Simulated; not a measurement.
# Sc5Al: a closer look at a trial structure, part 4 of 4

Aim: for this structure of Sc5Al, compute bands, density of states and charges, tighten the relaxation, compute its phonons and repeat the electronic structure at other levels of theory.

DFT PBE, scalar-relativistic, plane waves, PAW.

### Step 6. Level of theory: LDA

input.yaml

```yaml
crystal:
  lattice:
    - [3.2518098717, 0.0, 0.0]
    - [0.0, 3.2518098717, 0.0]
    - [0.0, 0.0, 13.0465354508]
  atoms:
    - { symbol: Sc, position: [0.0, 0.0, 0.6434032611] }
    - { symbol: Sc, position: [0.5, 0.5, 0.8223780664] }
    - { symbol: Sc, position: [0.0, 0.0, 0.0] }
    - { symbol: Sc, position: [0.5, 0.5, 0.1776219336] }
    - { symbol: Sc, position: [0.0, 0.0, 0.3565967389] }
    - { symbol: Al, position: [0.5, 0.5, 0.5] }
basis:
  ecutwfc: 420
kpoints:
  mp_grid: { grid: [12, 12, 4] }
  band_path:
    path:
      - [[0.0, 0.0, 0.0], [0.0, 0.5, 0.0], [0.5, 0.5, 0.0], [0.0, 0.0, 0.0], [0.0, 0.0, 0.5], [0.0, 0.5, 0.5], [0.5, 0.5, 0.5], [0.0, 0.0, 0.5]]
      - [[0.0, 0.5, 0.0], [0.0, 0.5, 0.5]]
      - [[0.5, 0.5, 0.0], [0.5, 0.5, 0.5]]
    npoints: 14
hamiltonian:
  xc: lda
scf:
  occupations: { method: gaussian, width: 0.1 }
  n_extra_bands: 15
output:
  forces: true
  stress: true
  eigenvalues: true
  populations: true
  dos: { projected: true, de: 0.02, nscf_kmesh: { grid: [15, 15, 5] } }
  bader: true
```

Launch:

```console
> dft run input.yaml --threads 1 --pin off --max-ram 2560MiB --backend cpu --events-out ev --progress --plain --runs-dir out
```

The program printed:

```text
Warning: RAYON_NUM_THREADS=1 ignored (pool sized by the plan → 1); use --threads N
scf.n_extra_bands = 15 over 29 filled bands (N_el = 58.0): the run solves 44 bands
Engine: dft, aarch64-unknown-linux-gnu
Pseudopotentials: kind: paw
Pseudopotential: Sc, paw, valence charge 11, recommended cutoff 420 eV (normal), Sc.paw
Pseudopotential: Al, paw, valence charge 3, recommended cutoff 420 eV (normal), Al.paw
Functional definition: SPW92
  exchange = slater_x
  correlation = pw_c
Crystal: 6 atoms, lattice volume = 137.958 Å³
Basis set: ecut = 420 eV, 2723 PW (Γ)
Bands: 44, of which v1, the nominal top of the filled ones, is band 29 counted from 1 (28 counted from 0)
Symmetry: 16 space group operations
Space group: P4/mmm (ITA 123), of the structure as read, at distance tolerance 5.2e-5 Å
k-points: 84 of 576
Non-local potential: Sc, projectors of the file, l = 0: 3, l = 1: 2, l = 2: 3, l = 3: 1
Non-local potential: Al, projectors of the file, l = 0: 2, l = 1: 2, l = 2: 1
PAW form: soft (Blöchl's): semilocal exchange-correlation on the pseudo side does not see the compensation charge
PAW frozen core: Sc, regenerated for the run's functional, and the local potential with it (the file was generated under x = pbe(κ = 0.804, μ = 0.2195149727645171), c = pbe(β = 0.06672455060314922))
PAW frozen core: Al, regenerated for the run's functional, and the local potential with it (the file was generated under x = pbe(κ = 0.804, μ = 0.2195149727645171), c = pbe(β = 0.06672455060314922))
PAW one-centre angular grid: Sc, 590 points (default); XC on 64 Gauss nodes
PAW one-centre angular grid: Al, 110 points (default); XC on 64 Gauss nodes
Initial density: superposition of atomic densities (neutral atoms: chi_scale 0, normalization atom), corrected by the library's trained network
Initial wavefunctions: pseudopotential atomic-orbital guess
Functional: x = slater, c = lda
SCF iter   1: F=—  HF=-10958.668081 eV  |F-HF|=—  |Δ(HF+E_count)|=         —  Δρ=6.15e-3  dr2=2.96e-1  ethr=1.77e-3  ⟨swp⟩=5.0  Hψ=14570  notcnv=0
preconditioner: auto → Kerker (q_TF=auto, 2.361 Å⁻¹)  [metal: Δε(μ)=0.008 eV  Ē_g=3.446 eV  σ=0.100 eV  W_gap=0.05  n_scr=28 (ndim 8)  ℏωp=13.4 eV  f_vac=0.000  D(μ)=8.28/eV (n_scr^D=84)]
SCF iter   2: F=—  HF=-10958.659186 eV  |F-HF|=—  |Δ(HF+E_count)|=   8.89e-3  Δρ=3.13e-3  dr2=5.78e-2  ethr=5.11e-4  ⟨swp⟩=1.0  Hψ=4368  notcnv=0  defer=2
SCF iter   3: F=—  HF=-10958.657209 eV  |F-HF|=—  |Δ(HF+E_count)|=   1.98e-3  Δρ=6.73e-4  dr2=1.02e-3  ethr=9.96e-5  ⟨swp⟩=1.0  Hψ=3195  notcnv=0  defer=2
SCF iter   4: F=—  HF=-10958.657073 eV  |F-HF|=—  |Δ(HF+E_count)|=   1.36e-4  Δρ=1.06e-4  dr2=1.82e-5  ethr=1.76e-6  ⟨swp⟩=1.8  Hψ=3542  notcnv=0  defer=2
SCF iter   5: F=—  HF=-10958.657070 eV  |F-HF|=—  |Δ(HF+E_count)|=   2.96e-6  Δρ=2.91e-5  dr2=1.13e-6  ethr=3.14e-8  ⟨swp⟩=2.1  Hψ=4929  notcnv=0  defer=14
SCF iter   6: F=—  HF=-10958.657070 eV  |F-HF|=—  |Δ(HF+E_count)|=   1.41e-7  Δρ=7.44e-6  dr2=1.17e-7  ethr=1.72e-10  ⟨swp⟩=8.6  Hψ=13896  notcnv=0
SCF iter   7: F=-10958.657070 eV  HF=-10958.657070 eV  |F-HF|=3.75e-9  |Δ(HF+E_count)|=   1.04e-8  Δρ=1.56e-6  dr2=5.54e-9  ethr=1.72e-10  ⟨swp⟩=3.1  Hψ=8972  notcnv=0
SCF 1 converged in 7 iterations: F = -10958.657070 eV  dr2 = 5.54e-9
NSCF: frozen V_eff on 129 k-points
NSCF: frozen V_eff on 108 k-points
SCF converged after 7 iterations
Free energy (F): -10958.657070 eV
Harris-Foulkes:  -10958.657070 eV  (|F-HF|=3.75e-9)
Internal energy: -10958.616320 eV  (E = F + TS)
E sigma→0 (E₀):  -10958.636695 eV
Entropy (-TS):   -0.040750 eV (-6.792 meV/atom)
Fermi energy:    8.958529 eV
--- Per-component energies (eV) ---
  E_band       = -835.343271
  E_kinetic    = 1322.896356
  E_local      = -4530.414459  (includes V_loc(G=0)·N_el)
  E_nonlocal   = 445.630253
  E_hartree    = 1592.680179
  E_xc         = -552.661840
  E_vxc        = -669.071848  (∫ρ·V_xc dr)
  E_paw        = -4993.247487  (= ΣΔE_a)
  E_vpaw       = -589.744080  (= ΣTr[D̂ρ^β])
  E_aug_tail   = 0.000047  (compensation charges beyond the density's cutoff)
  E_ewald      = -4245.079700
  E_core_change = 1.580330  (= ΣΔE_core)
  E_smearing   = -0.040750  (= −TS)
  E_closure    = -0.000000  (closes the sum)
  Σ components = -10958.657070   (vs F -10958.657070, Δ=0.00e0)
--- Forces (eV/Å), atoms counted from 1 ---
  atom   1  Sc     0.00000000     0.00000000     0.02369763
  atom   2  Sc    -0.00000000     0.00000000     0.01834270
  atom   3  Sc    -0.00000000     0.00000000     0.00000000
  atom   4  Sc     0.00000000     0.00000000    -0.01834270
  atom   5  Sc    -0.00000000     0.00000000    -0.02369763
  atom   6  Al     0.00000000    -0.00000000     0.00000000
  max |Σ_I F_I| component: 6.94e-18 eV/Å
--- Stress (GPa, compression-positive) ---
       -4.782799       0.000000       0.000000
        0.000000      -4.782799       0.000000
        0.000000       0.000000      -4.722682
  P = ⅓ Tr σ = -4.7628 GPa (-47.628 kbar)
--- Band table (eV; the first three rows and the last of 84) ---
  k-point 0: bands = ["-39.9806", "-39.9775", "-39.9401", "-39.9008", "-39.8806", "-19.0118", "-18.9831", "-18.8802", "-18.7909", "-18.7909", "-18.7819", "-18.7819", "-18.7708", "-18.7437", "-18.7437", "-18.6876", "-18.6876", "-18.6740", "-18.6506", "-18.6506", "1.6596", "4.2534", "4.4843", "6.3303", "6.6825", "7.7170", "8.3829", "8.7520", "9.0274", "9.7747", "10.2109", "10.3032", "10.4710", "10.5941", "10.5941", "10.6290", "10.6290", "10.7057", "11.4585", "11.4585", "11.5635", "11.7077", "11.7077", "11.7694"]
  k-point 1: bands = ["-39.9802", "-39.9780", "-39.9400", "-39.9009", "-39.8805", "-19.0180", "-18.9710", "-18.8899", "-18.7902", "-18.7902", "-18.7829", "-18.7829", "-18.7652", "-18.7433", "-18.7433", "-18.6878", "-18.6878", "-18.6757", "-18.6505", "-18.6505", "1.6615", "4.0718", "4.8117", "5.9060", "6.9865", "7.7105", "8.4024", "8.6767", "9.1226", "9.7064", "10.2403", "10.2759", "10.4952", "10.5139", "10.5139", "10.7540", "10.7708", "10.7708", "11.2496", "11.2496", "11.3999", "11.8427", "11.9234", "11.9234"]
  k-point 2: bands = ["-39.9794", "-39.9788", "-39.9399", "-39.9010", "-39.8805", "-19.0223", "-18.9589", "-18.9012", "-18.7894", "-18.7894", "-18.7840", "-18.7840", "-18.7599", "-18.7429", "-18.7429", "-18.6880", "-18.6880", "-18.6775", "-18.6505", "-18.6505", "1.6634", "3.9806", "5.2962", "5.3692", "7.1585", "7.7013", "8.4297", "8.6115", "9.2129", "9.6296", "10.2651", "10.2946", "10.4297", "10.4819", "10.4819", "10.9003", "10.9621", "10.9621", "11.0130", "11.0130", "11.2132", "11.8849", "11.9524", "12.0483"]
  k-point 83: bands = ["-39.9298", "-39.9280", "-39.8771", "-39.8626", "-39.8625", "-19.0229", "-19.0229", "-19.0036", "-19.0036", "-18.9484", "-18.9484", "-18.8709", "-18.8709", "-18.8703", "-18.8418", "-18.8119", "-18.8119", "-18.8015", "-18.7775", "-18.7750", "6.0385", "7.1792", "7.1792", "7.2224", "7.6301", "7.9330", "7.9372", "8.4873", "8.4873", "8.7901", "8.7901", "9.7726", "9.7726", "9.8010", "10.1310", "10.1310", "10.7052", "11.5623", "11.5623", "11.6094", "12.3525", "12.4765", "12.6395", "12.9892"]
--- Löwdin populations: 6 sites ---
  site symbol       q [e]
     0     Sc     10.6427
     1     Sc     10.8391
     2     Sc     10.8833
     3     Sc     10.8391
     4     Sc     10.6427
     5     Al      3.6513
  spilling = 0.008654 (of n_electrons = 58.000000)
--- Bader charges: 6 sites ---
  site symbol  charge [e]  shift [e] shared [e]
     0     Sc      0.6240     0.0000     0.6240
     1     Sc      0.0337     0.0000     0.0119
     2     Sc      0.0327     0.0000    -0.0066
     3     Sc      0.0337     0.0000     0.0119
     4     Sc      0.6240     0.0000     0.6240
     5     Al     -1.2652     0.0000    -1.2652
  maxima off the nuclei: 4, with 0.0829 electrons
  on the straight line to a nucleus their density falls by 4.0e-4 of itself; PAW files or a low cutoff
  can make one that falls by little (a run on other files and one at a higher cutoff tell): if they did, read the shared
  charge, to which what the maxima have on the atom's side is counted
  estimated error of the sums over rays = 4.7e-4 e
```

It took 1.8 min on 1 thread of Arm Neoverse V1, shared host; peak memory 0.73 GiB.

Per atom:

```csv
atom,Löwdin electrons
Sc1,10.64
Sc2,10.84
Sc3,10.88
Sc4,10.84
Sc5,10.64
Al6,3.65
```

The Löwdin counts miss 0.50 of the 58 electrons, which the atomic orbitals do not span, so they are no charges.

From bands.tsv, the levels nearest the Fermi level at the path's corners, in eV from the Fermi level:

```
point  band 25  band 26  band 27  band 28  band 29  band 30  band 31  band 32
    Γ    -2.28    -1.24    -0.58    -0.21     0.07     0.82     1.25     1.34
    X    -1.76    -1.33    -0.74    -0.36     0.21     0.24     0.29     0.61
    M    -1.40    -1.16    -0.90    -0.54    -0.54     0.07     0.07     0.40
    Γ    -2.28    -1.24    -0.58    -0.21     0.07     0.82     1.25     1.34
    Z    -1.80    -1.26    -0.53    -0.35     0.25     0.67     1.31     1.34
    R    -1.77    -1.34    -0.71    -0.31     0.20     0.22     0.24     0.56
    A    -1.33    -1.03    -1.02    -0.47    -0.47    -0.17    -0.17     0.81
    Z    -1.80    -1.26    -0.53    -0.35     0.25     0.67     1.31     1.34
    X    -1.76    -1.33    -0.74    -0.36     0.21     0.24     0.29     0.61
    R    -1.77    -1.34    -0.71    -0.31     0.20     0.22     0.24     0.56
    M    -1.40    -1.16    -0.90    -0.54    -0.54     0.07     0.07     0.40
    A    -1.33    -1.03    -1.02    -0.47    -0.47    -0.17    -0.17     0.81
```

Counts of states by energy window (eV from the Fermi level), total and by projection:

```
from  to  total  Sc 4s  Sc 3d  Al 3p
  -7  -6   0.49   0.15   0.02   0.08
  -6  -5   0.57   0.10   0.07   0.13
  -5  -4   0.98   0.37   0.13   0.14
  -4  -3   1.36   0.76   0.20   0.23
  -3  -2   2.34   1.08   0.62   0.49
  -2  -1   4.60   1.06   2.59   0.72
  -1   0   7.53   0.45   6.04   0.58
   0   1   8.87   0.33   7.58   0.28
   1   2  10.01   0.29   9.00   0.25
```

The solved bands begin to run out at 2.5 eV, so nothing above is shown.

A further 40 or so states lie below the table's range.

### Step 7. Variant: xc revpbe

input.yaml

```yaml
crystal:
  lattice:
    - [3.2518098717, 0.0, 0.0]
    - [0.0, 3.2518098717, 0.0]
    - [0.0, 0.0, 13.0465354508]
  atoms:
    - { symbol: Sc, position: [0.0, 0.0, 0.6434032611] }
    - { symbol: Sc, position: [0.5, 0.5, 0.8223780664] }
    - { symbol: Sc, position: [0.0, 0.0, 0.0] }
    - { symbol: Sc, position: [0.5, 0.5, 0.1776219336] }
    - { symbol: Sc, position: [0.0, 0.0, 0.3565967389] }
    - { symbol: Al, position: [0.5, 0.5, 0.5] }
basis:
  ecutwfc: 420
kpoints:
  mp_grid: { grid: [12, 12, 4] }
hamiltonian:
  xc: revpbe
scf:
  occupations: { method: gaussian, width: 0.1 }
output:
  forces: true
  eigenvalues: true
  stress: true
```

Launch:

```console
> dft run input.yaml --threads 1 --pin off --max-ram 2560MiB --backend cpu --events-out ev --progress --plain --runs-dir out
```

The program printed, shortened:

```text
Warning: RAYON_NUM_THREADS=1 ignored (pool sized by the plan → 1); use --threads N
[...]
Pseudopotentials: kind: paw
Pseudopotential: Sc, paw, valence charge 11, recommended cutoff 420 eV (normal), Sc.paw
Pseudopotential: Al, paw, valence charge 3, recommended cutoff 420 eV (normal), Al.paw
Functional definition: revPBE
[...]
Crystal: 6 atoms, lattice volume = 137.958 Å³
[...]
  atom   3  Sc    -0.00000000     0.00000000     0.00000000
  atom   4  Sc     0.00000000     0.00000000    -0.00470439
  atom   5  Sc    -0.00000000     0.00000000     0.00851706
  atom   6  Al     0.00000000    -0.00000000     0.00000000
[...]
--- Stress (GPa, compression-positive) ---
        1.547826       0.000000       0.000000
        0.000000       1.547826       0.000000
        0.000000       0.000000       1.546749
  P = ⅓ Tr σ = 1.5475 GPa (15.475 kbar)
--- Band table (eV; the first three rows and the last of 84) ---
[...]
```

Run time: 24 s. Hardware: 1 thread of Arm Neoverse V1, shared host; peak memory 0.56 GiB.

| run | ending | energy change | pressure (GPa) | gap (eV) | force (eV/Å) | cycles | time |
| --- | --- | --- | --- | --- | --- | --- | --- |
| step 6 | converged | - | -4.8 | 0.00 | 0.02 | 7 | 1.8 min |
| variant | converged | not comparable | 1.5 | 0.00 | 0.01 | 7 | 24 s |

Total energies don't compare across a change of functional; the pressure goes from -4.8 to 1.5 GPa. At this fixed cell a higher pressure means that this functional prefers a larger volume than the reference.

### Step 8. Comparison of the levels of theory

```
level  gap (eV)  pressure (GPa)  CPU time  against the first
  PBE      0.00             0.0   1.8 min                × 1
  LDA      0.00            -4.8   1.8 min                × 1
```

All at the geometry relaxed with the first.

### Step 9. Summary of results

This closing draws on all 4 parts.

```
                       quantity                 value
                            gap          none (metal)
      states at the Fermi level  9.92 per eV per cell
                      gap (LDA)          none (metal)
states at the Fermi level (LDA)  9.89 per eV per cell
```

What this shows: There is no gap at this level. Of the projected weight within 0.25 eV of the Fermi level, the largest part is Sc 3d (93 %). All levels find a metal. At this fixed cell LDA gives -4.8 GPa, so it would relax to a smaller volume.
